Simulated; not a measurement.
# Ir3Ru2: further runs on a relaxed guess, part 2 of 3

The task, for Ir3Ru2: compute bands, density of states and charges, tighten the relaxation and compute its phonons.

DFT PBE, scalar-relativistic, plane waves, PAW.

**3. A stricter relaxation, on the response runs' mesh and smearing**

input.yaml reads:

```yaml
crystal:
  lattice:
    - [2.7393231036, -2.89e-08, 0.0]
    - [-1.3696615268, 2.3723234113, 0.0]
    - [0.0, 0.0, 21.8989876]
  atoms:
    - { symbol: Ru, position: [0.3333333333, 0.6666666667, 0.15144] }
    - { symbol: Ru, position: [0.3333333333, 0.6666666667, 0.752963] }
    - { symbol: Ru, position: [0.6666666667, 0.3333333333, 0.247037] }
    - { symbol: Ru, position: [0.6666666667, 0.3333333333, 0.84856] }
    - { symbol: Ir, position: [0.3333333333, 0.6666666667, 0.948054] }
    - { symbol: Ir, position: [0.3333333333, 0.6666666667, 0.34619] }
    - { symbol: Ir, position: [0.3333333333, 0.6666666667, 0.551007] }
    - { symbol: Ir, position: [0.6666666667, 0.3333333333, 0.051946] }
    - { symbol: Ir, position: [0.6666666667, 0.3333333333, 0.448993] }
    - { symbol: Ir, position: [0.6666666667, 0.3333333333, 0.65381] }
basis:
  ecutwfc: 420
kpoints:
  mp_grid: { grid: [18, 18, 2] }
hamiltonian:
  xc: pbe
scf:
  occupations: { method: fermi_dirac, width: 0.15 }
output:
  forces: true
  stress: true
  eigenvalues: true
relax:
  adjacent_minimum: "off"
  f_tol: 0.001
  max_steps: 60
  cell: { stress_tol: 0.01 }
```

The run is started by

```
$ dft run input.yaml --threads 4 --pin off --max-ram 8192MiB --backend cpu --events-out ev --progress --plain --runs-dir out
```

Output:

```text
Warning: RAYON_NUM_THREADS=4 ignored (pool sized by the plan → 4); use --threads N
band count auto-derived: 101 (N_el = 166.0; filled up to band 83; 100 by the electrons, moments and atoms)
Engine: dft, x86_64-unknown-linux-gnu
Pseudopotentials: kind: paw
Pseudopotential: Ru, paw, valence charge 16, recommended cutoff 420 eV (normal), Ru.paw
Pseudopotential: Ir, paw, valence charge 17, recommended cutoff 420 eV (normal), Ir.paw
Functional definition: PBE
  parameter kappa = 0.804
  parameter beta = 0.06672455060314922
  exchange = pbe_x(kappa = kappa, mu = beta*pi^2/3)
  correlation = pbe_c(beta = beta)
Crystal: 10 atoms, lattice volume = 142.312 Å³
Basis set: ecut = 420 eV, 2791 PW (Γ), exchange–correlation on 40×40×300 points (8 copies of the dense FFT grid, shifted against one another)
Bands: 101, of which v1, the nominal top of the filled ones, is band 83 counted from 1 (82 counted from 0)
Symmetry: 12 space group operations
Space group: P-3m1 (ITA 164), of the structure as read, at distance tolerance 5.2e-5 Å
k-points: 74 of 648
Non-local potential: Ru, projectors of the file, l = 0: 3, l = 1: 2, l = 2: 2, l = 3: 1
Non-local potential: Ir, projectors of the file, l = 0: 3, l = 1: 2, l = 2: 2, l = 3: 1
PAW form: soft (Blöchl's): semilocal exchange-correlation on the pseudo side does not see the compensation charge
PAW one-centre angular grid: Ru, 590 points (default); XC on 64 Gauss nodes
PAW one-centre angular grid: Ir, 590 points (default); XC on 64 Gauss nodes
Initial density: superposition of atomic densities (neutral atoms: chi_scale 0, normalization atom), corrected by the library's trained network
Initial wavefunctions: pseudopotential atomic-orbital guess
Functional: x = pbe(κ = 0.804, μ = 0.2195149727645171), c = pbe(β = 0.06672455060314922)
SCF iter   1: F=—  HF=-95126.981680 eV  |F-HF|=—  |Δ(HF+E_count)|=         —  Δρ=9.45e-3  dr2=6.10e-1  ethr=1.77e-3  ⟨swp⟩=5.0  Hψ=23268  notcnv=0  defer=21
preconditioner: auto → Kerker (q_TF=auto, 2.799 Å⁻¹)  [metal: Δε(μ)=0.007 eV  Ē_g=6.308 eV  σ=0.150 eV  W_gap=0.01  n_scr=60 (ndim 8)  ℏωp=28.9 eV  f_vac=0.000  D(μ)=9.99/eV (n_scr^D=126)]
SCF iter   2: F=—  HF=-95126.992808 eV  |F-HF|=—  |Δ(HF+E_count)|=   1.11e-2  Δρ=5.47e-3  dr2=2.42e-1  ethr=3.68e-4  ⟨swp⟩=1.0  Hψ=8658  notcnv=0  defer=21
SCF iter   3: F=—  HF=-95126.994343 eV  |F-HF|=—  |Δ(HF+E_count)|=   1.54e-3  Δρ=6.84e-4  dr2=5.50e-3  ethr=1.46e-4  ⟨swp⟩=1.0  Hψ=7433  notcnv=0  defer=21
SCF iter   4: F=—  HF=-95126.994025 eV  |F-HF|=—  |Δ(HF+E_count)|=   3.18e-4  Δρ=2.35e-4  dr2=9.30e-4  ethr=3.32e-6  ⟨swp⟩=1.1  Hψ=7441  notcnv=0  defer=21
SCF iter   5: F=—  HF=-95126.994015 eV  |F-HF|=—  |Δ(HF+E_count)|=   9.79e-6  Δρ=9.51e-5  dr2=1.85e-5  ethr=5.60e-7  ⟨swp⟩=1.0  Hψ=7433  notcnv=0  defer=21
SCF iter   6: F=—  HF=-95126.994017 eV  |F-HF|=—  |Δ(HF+E_count)|=   1.51e-6  Δρ=2.15e-5  dr2=2.59e-6  ethr=1.11e-8  ⟨swp⟩=2.0  Hψ=12899  notcnv=0  defer=21
SCF iter   7: F=—  HF=-95126.994017 eV  |F-HF|=—  |Δ(HF+E_count)|=   3.32e-8  Δρ=5.11e-6  dr2=1.28e-7  ethr=1.56e-9  ⟨swp⟩=1.0  Hψ=7434  notcnv=0  defer=21
SCF iter   8: F=-95126.994017 eV  HF=-95126.994017 eV  |F-HF|=1.26e-8  |Δ(HF+E_count)|=   2.07e-9  Δρ=1.40e-6  dr2=1.41e-8  ethr=6.02e-11  ⟨swp⟩=4.9  Hψ=20846  notcnv=0
SCF 1 converged in 8 iterations: F = -95126.994017 eV  dr2 = 1.41e-8
relax step   1: F+E_penalty+E_count = -95126.99401688 eV  Δ(F+E_penalty+E_count) = +0.000e0 eV  max|allowed force component| = 5.930e-2 eV/Å  Δτ_max = 0.0000 Å  P = +0.640 GPa  Ω = 142.312 Å³  (8 SCF iters, dr2 threshold 1.00e-7 eV, accepted)
[... 14 lines left out ...]
relax step   2: F+E_penalty+E_count = -95126.99301180 eV  Δ(F+E_penalty+E_count) = +1.005e-3 eV  max|allowed force component| = 2.992e-2 eV/Å  Δτ_max = 0.0089 Å  P = -0.994 GPa  Ω = 143.014 Å³  energy of the carried Pulay correction = -3.380e-4 eV  (6 SCF iters, dr2 threshold 1.00e-6 eV, rejected (line search))
[... 13 lines left out ...]
relax step   3: F+E_penalty+E_count = -95126.99480238 eV  Δ(F+E_penalty+E_count) = -7.855e-4 eV  max|allowed force component| = 5.497e-3 eV/Å  Δτ_max = 0.0044 Å  P = -0.013 GPa  Ω = 142.587 Å³  energy of the carried Pulay correction = -1.328e-4 eV  (9 SCF iters, accepted)
[... 12 lines left out ...]
relax step   4: F+E_penalty+E_count = -95126.99480749 eV  Δ(F+E_penalty+E_count) = -5.108e-6 eV  max|allowed force component| = 1.899e-3 eV/Å  Δτ_max = 0.0002 Å  P = -0.002 GPa  Ω = 142.583 Å³  energy of the carried Pulay correction = -1.306e-4 eV  (6 SCF iters, dr2 threshold 1.89e-9 eV, accepted)
[... 16 lines left out ...]
relax step   5: F+E_penalty+E_count = -95126.99480837 eV  Δ(F+E_penalty+E_count) = -8.779e-7 eV  max|allowed force component| = 3.507e-5 eV/Å  Δτ_max = 0.0001 Å  P = -0.000 GPa  Ω = 142.582 Å³  energy of the carried Pulay correction = -1.301e-4 eV  (8 SCF iters, dr2 threshold 2.25e-10 eV, accepted)
[... 17 lines left out ...]
relax step   6: F+E_penalty+E_count = -95126.99496180 eV  Δ(F+E_penalty+E_count) = -1.534e-4 eV  max|allowed force component| = 3.548e-5 eV/Å  Δτ_max = 0.0000 Å  P = -0.002 GPa  Ω = 142.582 Å³  stress off target by 3.69e-3 GPa  SCF on the basis re-selected at this cell (its energy is not comparable with the rows above)  (10 SCF iters)
basis re-selected at this cell: Δ(F+E_penalty+E_count) = -1.534e-4 eV, ΔP = -0.002 GPa vs the last step (what re-selecting the basis moved, of the pressure what is left beyond the Pulay correction that the steps carried, after the strain that the cell walked since its last selection, with what the two solves' SCF thresholds leave and, on support functions, any second-order correction that the steps lacked; it is no measure of the basis error at this ecutwfc). This SCF's stress stands 3.69e-3 GPa from its target on what of the cell is left free (relax.cell.stress_tol is 1.00e-2 GPa) and its largest allowed force component is 3.55e-5 eV/Å (relax.f_tol is 1.00e-3 eV/Å): within both
SCF converged after 10 iterations
Free energy (F): -95126.994962 eV
Harris-Foulkes:  -95126.994962 eV  (|F-HF|=2.91e-11)
Internal energy: -95126.247501 eV  (E = F + TS)
E sigma→0 (E₀):  -95126.621231 eV
Entropy (-TS):   -0.747461 eV (-74.746 meV/atom)
Fermi energy:    24.285864 eV
--- Per-component energies (eV) ---
  E_band       = -814.317264
  E_kinetic    = 5788.394621
  E_local      = -11691.250653  (includes V_loc(G=0)·N_el)
  E_nonlocal   = 1807.363090
  E_hartree    = 4156.574796
  E_xc         = -2368.376528
  E_vxc        = -2755.328518  (∫ρ·V_xc dr)
  E_paw        = -69182.567395  (= ΣΔE_a)
  E_vpaw       = -2276.645032  (= ΣTr[D̂ρ^β])
  E_aug_tail   = -0.000365  (compensation charges beyond the density's cutoff)
  E_ewald      = -23636.385069
  E_smearing   = -0.747461  (= −TS)
  E_closure    = -0.000000  (closes the sum)
  Σ components = -95126.994962   (vs F -95126.994962, Δ=0.00e0)
--- Forces (eV/Å), atoms counted from 1 ---
  atom   1  Ru     0.00000000     0.00000000     0.00000382
  atom   2  Ru     0.00000000     0.00000000     0.00000622
  atom   3  Ru    -0.00000000    -0.00000000    -0.00000622
  atom   4  Ru    -0.00000000    -0.00000000    -0.00000382
  atom   5  Ir     0.00000000     0.00000000    -0.00001067
  atom   6  Ir     0.00000000     0.00000000     0.00001881
  atom   7  Ir     0.00000000     0.00000000    -0.00003548
  atom   8  Ir     0.00000000    -0.00000000     0.00001067
  atom   9  Ir    -0.00000000    -0.00000000     0.00003548
  atom  10  Ir     0.00000000    -0.00000000    -0.00001881
  max |Σ_I F_I| component: 3.70e-17 eV/Å
--- Stress (GPa, compression-positive) ---
       -0.003688       0.000000      -0.000000
        0.000000      -0.003688      -0.000000
       -0.000000      -0.000000       0.000686
  P = ⅓ Tr σ = -0.0022 GPa (-0.022 kbar)
--- Band table (eV; the first three rows and the last of 74) ---
  k-point 0: bands = ["-68.5334", "-68.5291", "-68.5026", "-68.4777", "-68.4759", "-68.4509", "-48.9816", "-48.9816", "-48.8686", "-48.8686", "-25.6902", "-25.5277", "-25.5212", "-25.3201", "-25.1972", "-25.1395", "-25.1395", "-25.1252", "-25.1252", "-25.1234", "-25.0919", "-25.0919", "-25.0808", "-25.0808", "-25.0551", "-25.0551", "-25.0367", "-25.0367", "-19.2706", "-19.2702", "-18.6740", "-18.6735", "-18.5732", "-18.5732", "-18.5732", "-18.5732", "-18.4745", "-18.4745", "-18.4745", "-18.4745", "13.7694", "14.3366", "14.7162", "15.8146", "15.9686", "16.3742", "17.3069", "17.3869", "17.9696", "18.0008", "20.2287", "20.2549", "20.4224", "20.5316", "20.5316", "20.5586", "20.5586", "20.6197", "20.6197", "20.7389", "20.7389", "20.8463", "20.8463", "20.8560", "21.0254", "21.0254", "21.0517", "21.3643", "21.3643", "21.3779", "21.3779", "21.4955", "21.6517", "21.8067", "21.8067", "21.8828", "21.8828", "22.2769", "22.2769", "22.7378", "22.7861", "22.7861", "22.8235", "22.8235", "23.3543", "23.7318", "23.7318", "23.7388", "23.7388", "24.4467", "24.4467", "24.4818", "24.5313", "24.5313", "24.7372", "24.7372", "25.0651", "25.0651", "25.0903", "25.0903", "32.1696"]
[... 3 lines left out ...]
--- Relaxed structure (5 steps of the walk, 4 accepted, 1 SCFs on fresh bases) ---
  F+E_penalty+E_count = -95126.99496180 eV   max|allowed force component| = 3.548e-5 eV/Å   (the final SCF, on the basis selected at the relaxed cell)
  cell:  # Å, volume = 142.5819 Å³
    - [2.7406201957779146, -2.8897433335641232e-8, 1.4419479768856253e-19]
    - [-1.370310072863046, 2.373446726117072, -2.883895953771187e-19]
    - [1.1527373403942672e-18, -1.9965996899630833e-18, 21.91976705311211]
  atoms:
    - { symbol: Ru, position: [0.33333333333333337, 0.6666666666666667, 0.15122982528256032] }
    - { symbol: Ru, position: [0.33333333333333337, 0.6666666666666667, 0.7529860214005007] }
    - { symbol: Ru, position: [0.6666666666666667, 0.33333333333333337, 0.24701397859949945] }
    - { symbol: Ru, position: [0.6666666666666667, 0.33333333333333337, 0.8487701747174397] }
    - { symbol: Ir, position: [0.33333333333333337, 0.6666666666666667, 0.9481677987336105] }
    - { symbol: Ir, position: [0.33333333333333337, 0.6666666666666667, 0.3462346860125715] }
    - { symbol: Ir, position: [0.33333333333333337, 0.6666666666666667, 0.5509924320066854] }
    - { symbol: Ir, position: [0.6666666666666667, 0.33333333333333337, 0.051832201266389766] }
    - { symbol: Ir, position: [0.6666666666666667, 0.33333333333333337, 0.4490075679933148] }
    - { symbol: Ir, position: [0.6666666666666667, 0.33333333333333337, 0.6537653139874287] }
```

It took 58 s on 4 threads of Intel Xeon 6975P-C (Granite Rapids), shared host; peak memory 1.2 GiB.

Relaxation path:

| step | energy from step 1 (eV/cell) | largest force component (eV/Å) | pressure (GPa) | volume (Å³) |
| --- | --- | --- | --- | --- |
| 1 | 0.0000 | 0.0593 | 0.64 | 142.31 |
| 2 | 0.0010 | 0.0299 | -0.99 | 143.01 |
| 3 | -0.0008 | 0.0055 | -0.01 | 142.59 |
| 4 | -0.0008 | 0.0019 | 0.00 | 142.58 |
| 5 | -0.0008 | 0.0000 | 0.00 | 142.58 |
| 6 | -0.0009 | 0.0000 | 0.00 | 142.58 |

Step 1 is the start. Step 6 repeats the geometry before it on a plane-wave basis chosen anew for that cell, so its energy need not be comparable with the rows above. Step 2 was tried and not accepted.

|  | before | after | change |
| --- | --- | --- | --- |
| a (Å) | 2.739 | 2.741 | 0.0 % |
| b (Å) | 2.739 | 2.741 | 0.0 % |
| c (Å) | 21.899 | 21.920 | +0.1 % |
| volume (Å³/atom) | 14.23 | 14.26 | +0.2 % |
| shortest distance (Å) | 2.624 | 2.629 | +0.2 % |
| space group (0.01 Å) | P-3m1 | P-3m1 | same |

The run keeps the 12 symmetry operations of the start, so it could not have lowered the symmetry.

**4. The same system, input altered**

input.yaml reads:

```yaml
crystal:
  lattice:
    - [2.7406201958, -2.89e-08, 0.0]
    - [-1.3703100729, 2.3734467261, 0.0]
    - [0.0, 0.0, 21.9197670531]
  atoms:
    - { symbol: Ru, position: [0.3333333333, 0.6666666667, 0.1512298253] }
    - { symbol: Ru, position: [0.3333333333, 0.6666666667, 0.7529860214] }
    - { symbol: Ru, position: [0.6666666667, 0.3333333333, 0.2470139786] }
    - { symbol: Ru, position: [0.6666666667, 0.3333333333, 0.8487701747] }
    - { symbol: Ir, position: [0.3333333333, 0.6666666667, 0.9481677987] }
    - { symbol: Ir, position: [0.3333333333, 0.6666666667, 0.346234686] }
    - { symbol: Ir, position: [0.3333333333, 0.6666666667, 0.550992432] }
    - { symbol: Ir, position: [0.6666666667, 0.3333333333, 0.0518322013] }
    - { symbol: Ir, position: [0.6666666667, 0.3333333333, 0.449007568] }
    - { symbol: Ir, position: [0.6666666667, 0.3333333333, 0.653765314] }
basis:
  ecutwfc: 420
kpoints:
  mp_grid: { grid: [18, 18, 2] }
hamiltonian:
  xc: pbe
scf:
  occupations: { method: fermi_dirac, width: 0.15 }
  max_iter: 50
output:
  forces: true
  eigenvalues: true
  stress: true
total_charge: 4
```

The run is started by

```
$ dft run input.yaml --threads 4 --pin off --max-ram 8192MiB --backend cpu --events-out ev --progress --plain --runs-dir out
```

Output, shortened:

```text
Warning: RAYON_NUM_THREADS=4 ignored (pool sized by the plan → 4); use --threads N
band count auto-derived: 99 (N_el = 162.0; filled up to band 81; 98 by the electrons, moments and atoms)
[...]
Pseudopotentials: kind: paw
Pseudopotential: Ru, paw, valence charge 16, recommended cutoff 420 eV (normal), Ru.paw
Pseudopotential: Ir, paw, valence charge 17, recommended cutoff 420 eV (normal), Ir.paw
Functional definition: PBE
[...]
  atom   5  Ir     0.00000000     0.00000000     0.14508523
  atom   6  Ir     0.00000000     0.00000000     0.26515252
  atom   7  Ir    -0.00000000     0.00000000    -0.11128327
  atom   8  Ir     0.00000000    -0.00000000    -0.14508523
[...]
--- Stress (GPa, compression-positive) ---
        5.973337       0.000000      -0.000000
        0.000000       5.973337       0.000000
        0.000000       0.000000       2.548953
  P = ⅓ Tr σ = 4.8319 GPa (48.319 kbar)
--- Band table (eV; the first three rows and the last of 74) ---
[...]
```

It took 10 s on 4 threads of Intel Xeon 6975P-C (Granite Rapids), shared host; peak memory 1.3 GiB.

**5. A look at that input**

The program finished normally. That alone doesn't make the input a sound one.

The suspect setting: total_charge is 4. The typed charge changes the electron count, so this is no longer the system that was meant.

The way back: delete total_charge (the default then holds).

```
    run     ending   energy change  pressure (GPa)  gap (eV)  force (eV/Å)  cycles  time
 step 3  converged               -             0.0      0.00          0.00      47  58 s
altered  converged  not comparable             4.8      0.00          0.27       9  10 s
```

Total energies don't compare across a change of charge; the pressure goes from 0.0 to 4.8 GPa and the largest force goes from 0.00 to 0.27 eV/Å. A charged periodic cell is neutralised by a uniform background, so its energy and pressure also depend on the cell's size.

**6. Phonon dispersion**

input.yaml reads:

```yaml
crystal:
  lattice:
    - [2.7406201958, -2.89e-08, 0.0]
    - [-1.3703100729, 2.3734467261, 0.0]
    - [0.0, 0.0, 21.9197670531]
  atoms:
    - { symbol: Ru, position: [0.3333333333, 0.6666666667, 0.1512298253] }
    - { symbol: Ru, position: [0.3333333333, 0.6666666667, 0.7529860214] }
    - { symbol: Ru, position: [0.6666666667, 0.3333333333, 0.2470139786] }
    - { symbol: Ru, position: [0.6666666667, 0.3333333333, 0.8487701747] }
    - { symbol: Ir, position: [0.3333333333, 0.6666666667, 0.9481677987] }
    - { symbol: Ir, position: [0.3333333333, 0.6666666667, 0.346234686] }
    - { symbol: Ir, position: [0.3333333333, 0.6666666667, 0.550992432] }
    - { symbol: Ir, position: [0.6666666667, 0.3333333333, 0.0518322013] }
    - { symbol: Ir, position: [0.6666666667, 0.3333333333, 0.449007568] }
    - { symbol: Ir, position: [0.6666666667, 0.3333333333, 0.653765314] }
basis:
  ecutwfc: 420
kpoints:
  mp_grid: { grid: [18, 18, 2] }
hamiltonian:
  xc: pbe
scf:
  occupations: { method: fermi_dirac, width: 0.15 }
output:
  eigenvalues: true
phonons:
  method: dfpt
  eigenvectors: true
  qmesh: [3, 3, 1]
  temperatures: { t_max: 1000, t_step: 100 }
  qpath:
    path:
      - [[0.0, 0.0, 0.0], [0.5, 0.0, 0.0], [0.33333333, 0.33333333, 0.0], [0.0, 0.0, 0.0], [0.0, 0.0, 0.5], [0.5, 0.0, 0.5], [0.33333333, 0.33333333, 0.5], [0.0, 0.0, 0.5]]
      - [[0.5, 0.0, 0.5], [0.5, 0.0, 0.0]]
      - [[0.33333333, 0.33333333, 0.5], [0.33333333, 0.33333333, 0.0]]
    npoints: 8
```

The run is started by

```
$ dft run input.yaml --threads 4 --pin off --max-ram 8192MiB --backend cpu --events-out ev --progress --plain --runs-dir out
```

Output:

```text
Warning: RAYON_NUM_THREADS=4 ignored (pool sized by the plan → 4); use --threads N
band count auto-derived: 101 (N_el = 166.0; filled up to band 83; 100 by the electrons, moments and atoms)
Engine: dft, x86_64-unknown-linux-gnu
Pseudopotentials: kind: paw
Pseudopotential: Ru, paw, valence charge 16, recommended cutoff 420 eV (normal), Ru.paw
Pseudopotential: Ir, paw, valence charge 17, recommended cutoff 420 eV (normal), Ir.paw
Functional definition: PBE
  parameter kappa = 0.804
  parameter beta = 0.06672455060314922
  exchange = pbe_x(kappa = kappa, mu = beta*pi^2/3)
  correlation = pbe_c(beta = beta)
Crystal: 10 atoms, lattice volume = 142.582 Å³
Basis set: ecut = 420 eV, 2791 PW (Γ), exchange–correlation on 40×40×300 points (8 copies of the dense FFT grid, shifted against one another)
Bands: 101, of which v1, the nominal top of the filled ones, is band 83 counted from 1 (82 counted from 0)
Symmetry: 12 space group operations
k-points: 74 of 648
Non-local potential: Ru, projectors of the file, l = 0: 3, l = 1: 2, l = 2: 2, l = 3: 1
Non-local potential: Ir, projectors of the file, l = 0: 3, l = 1: 2, l = 2: 2, l = 3: 1
PAW form: soft (Blöchl's): semilocal exchange-correlation on the pseudo side does not see the compensation charge
PAW one-centre angular grid: Ru, 590 points (default); XC on 64 Gauss nodes
PAW one-centre angular grid: Ir, 590 points (default); XC on 64 Gauss nodes
Initial density: superposition of atomic densities (neutral atoms: chi_scale 0, normalization atom), corrected by the library's trained network
Initial wavefunctions: pseudopotential atomic-orbital guess
Functional: x = pbe(κ = 0.804, μ = 0.2195149727645171), c = pbe(β = 0.06672455060314922)
SCF iter   1: F=—  HF=-95126.983353 eV  |F-HF|=—  |Δ(HF+E_count)|=         —  Δρ=9.57e-3  dr2=6.42e-1  ethr=1.77e-3  ⟨swp⟩=4.9  Hψ=23190  notcnv=0  defer=20
preconditioner: auto → Kerker (q_TF=auto, 2.798 Å⁻¹)  [metal: Δε(μ)=0.006 eV  Ē_g=6.292 eV  σ=0.150 eV  W_gap=0.01  n_scr=60 (ndim 8)  ℏωp=28.8 eV  f_vac=0.000  D(μ)=10.04/eV (n_scr^D=126)]
SCF iter   2: F=—  HF=-95126.994113 eV  |F-HF|=—  |Δ(HF+E_count)|=   1.08e-2  Δρ=5.53e-3  dr2=2.53e-1  ethr=3.87e-4  ⟨swp⟩=1.0  Hψ=8658  notcnv=0  defer=20
SCF iter   3: F=—  HF=-95126.995336 eV  |F-HF|=—  |Δ(HF+E_count)|=   1.22e-3  Δρ=6.91e-4  dr2=5.85e-3  ethr=1.53e-4  ⟨swp⟩=1.0  Hψ=7433  notcnv=0  defer=20
SCF iter   4: F=—  HF=-95126.994986 eV  |F-HF|=—  |Δ(HF+E_count)|=   3.49e-4  Δρ=2.37e-4  dr2=9.43e-4  ethr=3.53e-6  ⟨swp⟩=1.1  Hψ=7439  notcnv=0  defer=20
SCF iter   5: F=—  HF=-95126.994968 eV  |F-HF|=—  |Δ(HF+E_count)|=   1.81e-5  Δρ=9.45e-5  dr2=1.96e-5  ethr=5.68e-7  ⟨swp⟩=1.0  Hψ=7433  notcnv=0  defer=20
SCF iter   6: F=—  HF=-95126.994973 eV  |F-HF|=—  |Δ(HF+E_count)|=   4.89e-6  Δρ=2.09e-5  dr2=2.20e-6  ethr=1.18e-8  ⟨swp⟩=2.1  Hψ=12809  notcnv=0  defer=20
SCF iter   7: F=—  HF=-95126.994962 eV  |F-HF|=—  |Δ(HF+E_count)|=   1.12e-5  Δρ=4.88e-6  dr2=1.06e-7  ethr=1.32e-9  ⟨swp⟩=1.0  Hψ=7438  notcnv=0  defer=20
SCF iter   8: F=—  HF=-95126.994962 eV  |F-HF|=—  |Δ(HF+E_count)|=   3.23e-9  Δρ=1.34e-6  dr2=1.24e-8  ethr=6.38e-11  ⟨swp⟩=1.5  Hψ=7676  notcnv=0  defer=20
SCF iter   9: F=—  HF=-95126.994962 eV  |F-HF|=—  |Δ(HF+E_count)|=  6.84e-10  Δρ=2.72e-7  dr2=5.91e-10  ethr=7.50e-12  ⟨swp⟩=1.2  Hψ=7446  notcnv=0  defer=20
SCF iter  10: F=—  HF=-95126.994962 eV  |F-HF|=—  |Δ(HF+E_count)|=  1.46e-11  Δρ=6.97e-8  dr2=2.24e-11  ethr=1.00e-12  ⟨swp⟩=1.1  Hψ=7479  notcnv=0  defer=20
SCF iter  11: F=-95126.994962 eV  HF=-95126.994962 eV  |F-HF|=1.46e-11  |Δ(HF+E_count)|=  2.91e-11  Δρ=2.84e-8  dr2=5.95e-12  ethr=1.00e-12  ⟨swp⟩=6.5  Hψ=29960  notcnv=0
SCF 1 converged in 11 iterations: F = -95126.994962 eV  dr2 = 5.95e-12
phonons: the bands overlap, so this run is a metal and interpolates without the dipole-dipole term. If the crystal is really an insulator or semiconductor, its LO-TO splitting is missing
NSCF: frozen V_eff on 74 k-points
NSCF: frozen V_eff on 182 k-points
DFPT response loops at q = (0, 0, 0) (fractional): preconditioner auto → Kerker (q_TF=auto, 2.798 Å⁻¹) (partly filled bands, converged f_vac=0.000); β = 1.00, the filter's whole step (`scf.mixing.beta` (0.50) is not read by the response loops under this deck's `scf.mixing.preconditioner`; to damp them name `kerker` or `kerker_dos`, under which they read `scf.mixing.beta`, and type it under 1.00, their step now; both keys bind the ground state too); Broyden in place of MSR1
NSCF: frozen V_eff on 684 k-points
DFPT response loops at q = (0, 0.3333333333333333, 0) (fractional): mixed as the last ones told, above
phonons.qmesh, q = [0.0000, 0.3333, 0.0000]: its response loops start from zero, take more passes and end by a threshold: the memory limit or budget leaves too little room for the subspace of the ground state's own states beside the solves, or none could be made (phonons.method)
```

It took 43 min on 4 threads of Intel Xeon 6975P-C (Granite Rapids), shared host.

Time ran out before the run ended; nothing from it is used below.

[end of part 2 of 3]
